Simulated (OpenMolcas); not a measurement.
# N: a chain of runs

We compute a series of 9 runs (ROHF/6-31G*, CASSCF(5,4)/6-31G*, CASPT2(5,4)/6-31G*, CASPT2[IPEA 0](5,4)/6-31G*, SC-NEVPT2(5,4)/6-31G*, PC-NEVPT2(5,4)/6-31G*, MC-PDFT[tPBE](5,4)/6-31G*, MC-PDFT[ftPBE](5,4)/6-31G*, and more) of N. 

The calculation is run with OpenMolcas 26.06.

88 further runs of the same task are left out: 88 set aside as unsound or not needed.

## 1. A single-point energy at ROHF/6-31G(d) (spherical functions) (run 1)

step1.input reads:

```
* N Hartree-Fock

&GATEWAY
  BASLIB=$CurrDir
  COORD
  1
  angstrom
  N        0.000000       0.000000       0.000000
  BASIS=6-31Gs
  GROUP=NoSym

&SEWARD

&SCF
  UHF
  SPIN=4
  PRORBITALS=0

&RASSCF
  FILEORB=$Project.UnaOrb
  SPIN=4
  NACTEL=3 0 0
  INACTIVE=2
  RAS2=3
  OUTORBITALS=Canonical
  ORBLISTING=Nothing
```

The basis set 6-31G* is read from a file made from the Basis Set Exchange's data (not shown).

Run with:

```console
export MOLCAS_MEM=1860
pymolcas step1.input > step1.log
```

The program printed:

```text
--- Start Module: gateway ---
[...]
--- Stop Module: gateway /rc=_RC_ALL_IS_WELL_ ---
[...]
      Basis functions           14
[...]
--- Start Module: scf ---
[...]
       Convergence after   9 Iterations
[...]
::    Total SCF energy                                -54.3850076926
[...]
      Total spin, S                                     1.5011482200
[...]
--- Stop Module: scf /rc=_RC_ALL_IS_WELL_ ---
[...]
--- Start Module: rasscf ---
[...]
      Number of active orbitals                  3
[...]
      Spin quantum number                      1.5
[...]
      Active orbitals                            3
[...]
      Number of CSFs                             1
[...]
      Number of root(s) required                 1
[...]
      Convergence after  6 iterations
[...]
      printout of CI-coefficients larger than  0.05 for root  1
      energy=     -54.382051
      conf/sym  111     Coeff  Weight
             1  uuu   1.00000 1.00000
      Natural orbitals and occupation numbers for root  1
      sym 1:   1.000000   1.000000   1.000000
      ************************************************************************************************************************
      *                                                    Final results                                                     *
[...]
::    RASSCF root number  1 Total energy:    -54.38205111
[...]
      Total electronic charge=    7.000000
      Total            charge=   -0.000000
[...]
      Dipole Moment (debye):
      Origin of the operator (angstrom)=    0.0000    0.0000    0.0000
                   X=  1.7157E-16               Y= -9.2161E-17               Z= -1.6280E-16           Total=  2.5383E-16
      Quadrupole Moment (debye*angstrom):
[...]
--- Stop Module: rasscf /rc=_RC_ALL_IS_WELL_ ---
[...]
```

Wall time 5.1 s (1 thread of AMD EPYC 7R43 (Zen 3), shared host); peak memory 0.37 GiB.

## 2. The N atom: the energy at CASSCF(5,4)/6-31G(d) (spherical functions) (run 2)

step2.inp reads:

```
&GATEWAY
 BasLib=$CurrDir
 Coord
 1
 angstrom
 N        0.000000       0.000000       0.000000
 Basis=6-31Gs
 Group=NoSym

&SEWARD

&RASSCF
 FileOrb=$CurrDir/step1.RasOrb
 Spin=4
 Nactel=5 0 0
 Inactive=1
 Ras2=4
 OrbListing=Nothing
```

The basis set 6-31G* is read from a file made from the Basis Set Exchange's data (not shown).

Run the same way, it converges to -54.38205 Eh (log not shown).

Runs 3 to 8 aren't shown in full; the table further down has their settings and results.

## 3. The N atom: the energy at MRCI(5,4)/6-31G(d) (spherical functions) (run 9)

step9.input reads:

```
>>> EXPORT MOLCAS_PRINT=2

&GATEWAY
  BASLIB=$CurrDir
  COORD
  1
  angstrom
  N        0.000000       0.000000       0.000000
  BASIS=6-31Gs
  GROUP=NoSym

&SEWARD

&RASSCF
  FILEORB=$CurrDir/step2.RasOrb
  SPIN=4
  NACTEL=5 0 0
  INACTIVE=1
  RAS2=4
  ORBLISTING=Nothing

&MOTRA
  LUMORB
  FROZEN=1

&GUGA
  ELECTRONS=5
  SPIN=4
  INACTIVE=0
  ACTIVE=4
  CIALL=1

&MRCI
  SDCI
```

The basis set 6-31G* is read from a file made from the Basis Set Exchange's data (not shown).

Run the same way, it converges to -54.47075 Eh (log not shown).

## 4. All runs side by side

```csv
run,level,active rule,inactive,energy (Eh),dipole moment (D) of the reference,wall time
1,ROHF/6-31G* (spherical functions),–,–,-54.382051,0.00,5.1 s
2,"CASSCF(5,4)/6-31G* (spherical functions)",full valence,1,-54.382051,0.00,3.3 s
3,"CASPT2(5,4)/6-31G* (spherical functions)",full valence,1,-54.458744,0.00,2.8 s
4,"CASPT2[IPEA 0](5,4)/6-31G* (spherical functions)",full valence,1,-54.465016,0.00,2.8 s
5,"SC-NEVPT2(5,4)/6-31G* (spherical functions)",full valence,1,-54.453739,0.00,2.8 s
6,"PC-NEVPT2(5,4)/6-31G* (spherical functions)",full valence,1,-54.453800,0.00,2.8 s
7,"MC-PDFT[tPBE](5,4)/6-31G* (spherical functions)",full valence,1,-54.509831,0.00,3.3 s
8,"MC-PDFT[ftPBE](5,4)/6-31G* (spherical functions)",full valence,1,-54.522176,0.00,3 s
9,"MRCI(5,4)/6-31G* (spherical functions)",full valence,1,-54.470752,0.00,2.8 s
```

## 5. Outcome

| quantity | value |
| --- | --- |
| N atom, run 9: total energy | -54.47075 Eh |
| N atom, run 9: dipole moment (CASSCF density) | 0.00 D |

What this shows: Below the ROHF energy at the same shape and in the same basis (6-31G*): CASSCF(5,4) +0.0 mEh; CASPT2(5,4) -76.7 mEh; CASPT2[IPEA 0](5,4) -83.0 mEh; SC-NEVPT2(5,4) -71.7 mEh; PC-NEVPT2(5,4) -71.7 mEh; MRCI(5,4) -88.7 mEh. Active-space methods hold only the correlation inside their space unless a perturbation or CI step follows. All runs together took 29 s, the longest 5.1 s.
